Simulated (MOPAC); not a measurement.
# PM6 run of GeH2SClF (SMILES [F][GeH]([SH])[Cl])

Aim: the vertical ionisation energy of GeH2SClF at PM6, from 2 runs. 

The calculation is run with MOPAC 23.2.5.

13 further runs of the same task are left out: 13 set aside as unsound or not needed.

### 1 The molecule

The species is GeH2SClF (6 atoms), meant as a singlet with charge 0. SMILES: `[F][GeH]([SH])[Cl]`. The shape was relaxed beforehand at PM6. This is one conformer, not always the lowest.

Bond lengths: F1–Ge2 1.737 Å, Ge2–S3 2.195 Å, Ge2–Cl4 2.142 Å, Ge2–H5 1.484 Å, S3–H6 1.359 Å. Angles: F1–Ge2–S3 103.8°, F1–Ge2–Cl4 97.5°, S3–Ge2–Cl4 113.7°, F1–Ge2–H5 111.5°, S3–Ge2–H5 115.8°, Cl4–Ge2–H5 112.6°, Ge2–S3–H6 101.4°.

### 2 Vibrational wavenumbers at PM6

input.mop reads:

```
FORCE THERMO(200,600,200) PM6 AUX(PRECISION=6) T=10M THREADS=1
ClFGeH2S, PM6
[F][GeH]([SH])[Cl]
F     -1.647474 1    -0.433869 1     0.389972 1
Ge    -0.230183 1    -0.010701 1    -0.521033 1
S      0.865576 1     1.340957 1     0.816711 1
Cl     0.618826 1    -1.973708 1    -0.646124 1
H     -0.582956 1     0.542608 1    -1.851692 1
H      0.798515 1     0.667016 1     1.994524 1
```

On the command line:

```console
$ mopac input.mop
```

input.out:

```text
MOPAC v23.2.5
PM6 CALCULATION RESULTS
[...]
           Empirical Formula: H2 F Ge S Cl  =     6 atoms
      MOLECULAR POINT GROUP   :   C1
[...]
 DIPOLE           X         Y         Z       TOTAL
 POINT-CHG.     2.015    -0.471    -2.067     2.925
 HYBRID        -0.229     0.510     0.389     0.681
 SUM            1.786     0.038    -1.678     2.451
          GRADIENT NORM =   0.05441
[...]
          ZERO POINT ENERGY      12.911 KCAL/MOL
[...]
 FREQUENCY           113.44         Ge2 -- S 3         +31.6% (110.0%)      0.3%
[...]
 FREQUENCY           143.63         Ge2 -- S 3         +38.3% (155.2%)      2.8%
[...]
 FREQUENCY           668.12         F 1 -- Ge2         +70.4% ( 82.5%)     98.9%
[...]
 FREQUENCY           731.04         S 3 -- H 6         +87.2% ( 89.4%)      1.6%
[...]
 FREQUENCY          2374.70         Ge2 -- H 5         +99.9% (100.0%)    100.0%
[...]
 FREQUENCY          2649.12         S 3 -- H 6         +99.9% (100.0%)    100.0%
[...]
   TEMP. (K)   PARTITION FUNCTION   H.O.F.    ENTHALPY  HEAT CAPACITY ENTROPY
                                   KCAL/MOL   CAL/MOLE    CAL/K/MOL  CAL/K/MOL
 298.00  VIB.     0.2439D+02                  2340.7844    14.2509    14.2022
         ROT.     0.2412D+06                   888.2803     2.9808    27.6093
         INT.     0.5883D+07                  3229.0647    17.2317    41.8115
         TRA.     0.1977D+28                  1480.4672     4.9680    41.1375
         TOT.                     -108.362    4709.5318    22.1997    82.9490
 200.00  VIB.     0.6449D+01                  1092.8284    10.9422     9.1680
         ROT.     0.1326D+06                   596.1613     2.9808    26.4206
[...]
           FORCE CONSTANT IN CARTESIAN COORDINATES (Millidynes/A)
    ATOM   CHEMICAL       X               Y               Z
   NUMBER   SYMBOL  FORCE CONSTANT  FORCE CONSTANT  FORCE CONSTANT
      1       F        3.835396        0.178824        0.226552
      2      Ge        4.357770        3.649467        3.634661
      3       S        1.906659        2.958091        2.218468
      4      Cl        0.198483        0.559156        1.862911
      5       H        0.655250        1.100880        1.989486
      6       H        1.538836        0.800865        2.005305
[...]
 * JOB ENDED NORMALLY *
[...]
```

Run time: 0.14 s. Hardware: 1 thread of AMD EPYC 9R45 (Zen 5), shared host.

### 3 The doublet cation: a single-point energy at PM6

job.mop reads:

```
PM6 UHF CHARGE=1 DOUBLET DISP 1SCF AUX(PRECISION=9) THREADS=1
PM6 energy

F -1.647474 1 -0.433869 1 0.389972 1
Ge -0.230183 1 -0.010701 1 -0.521033 1
S 0.865576 1 1.340957 1 0.816711 1
Cl 0.618826 1 -1.973708 1 -0.646124 1
H -0.582956 1 0.542608 1 -1.851692 1
H 0.798515 1 0.667016 1 1.994524 1
```

On the command line:

```console
$ mopac job.mop
```

job.out:

```text
MOPAC v23.2.5
PM6 CALCULATION RESULTS
[...]
           Empirical Formula: H2 F Ge S Cl  =     6 atoms
      MOLECULAR POINT GROUP   :   C1
[...]
     SCF FIELD WAS ACHIEVED
[...]
                              SUM =        114.01424 KCAL/MOL = FINAL HEAT OF FORMATION
          TOTAL ENERGY            =      -1000.38782 EV
          ELECTRONIC ENERGY       =      -2264.39351 EV
          CORE-CORE REPULSION     =       1264.00569 EV
          COSMO AREA              =        126.60 SQUARE ANGSTROMS
          COSMO VOLUME            =        118.58 CUBIC ANGSTROMS
          IONIZATION POTENTIAL    =         15.631549 EV
          ALPHA SOMO LUMO (EV)    =        -15.704 -7.020
          BETA  SOMO LUMO (EV)    =        -15.632 -9.212
          NO. OF ALPHA ELECTRONS  =         13
          NO. OF BETA  ELECTRONS  =         12
          MOLECULAR WEIGHT        =        161.1172         POINT GROUP:  C1
[...]
                             CARTESIAN COORDINATES
   1    F       -1.647474000    -0.433869000     0.389972000
   2   Ge       -0.230183000    -0.010701000    -0.521033000
   3    S        0.865576000     1.340957000     0.816711000
   4   Cl        0.618826000    -1.973708000    -0.646124000
   5    H       -0.582956000     0.542608000    -1.851692000
   6    H        0.798515000     0.667016000     1.994524000
           Empirical Formula: H2 F Ge S Cl  =     6 atoms
      MOLECULAR POINT GROUP   :   C1
[...]
              NET ATOMIC CHARGES AND DIPOLE CONTRIBUTIONS
  ATOM NO.   TYPE          CHARGE      No. of ELECS.   s-Pop       p-Pop       d-Pop
    1          F          -0.401765        7.4018     1.96544     5.43633
    2         Ge           0.970867        3.0291     1.17357     1.85556
    3          S           0.303684        5.6963     1.90426     3.62180     0.17026
    4         Cl          -0.179861        7.1799     1.99796     5.17818     0.00372
    5          H           0.080713        0.9193     0.91929
    6          H           0.226363        0.7736     0.77364
 DIPOLE           X         Y         Z       TOTAL
 POINT-CHG.     3.419     6.421     0.823     7.321
 HYBRID         0.330     0.151     0.809     0.886
 SUM            3.749     6.572     1.632     7.740
[...]
                    (S**2)  =    0.760453
[...]
 * JOB ENDED NORMALLY *
[...]
```

It took 0.04 s on 1 thread of AMD EPYC 9R45 (Zen 5), shared host.

### 4 What came out

At PM6:

```
                                          quantity            value
                     run 2, PM6: heat of formation  -108.4 kcal/mol
            run 2, PM6: lowest harmonic wavenumber         113 cm⁻¹
           run 2, PM6: highest harmonic wavenumber        2649 cm⁻¹
                     run 2, PM6: zero-point energy      54.0 kJ/mol
                      doublet cation: total energy     -36.76357 Eh
        doublet cation: HOMO energy (over α and β)        -15.63 eV
        doublet cation: LUMO energy (over α and β)         -9.21 eV
                 doublet cation: heat of formation   114.0 kcal/mol
                              doublet cation: ⟨S²⟩            0.760
vertical ionisation energy (to the doublet cation)         9.643 eV
```

In words: The vertical ionisation energy comes to 9.64 eV (930 kJ/mol). All 12 modes (run 2, PM6) are real, so the shape is a minimum at this level.
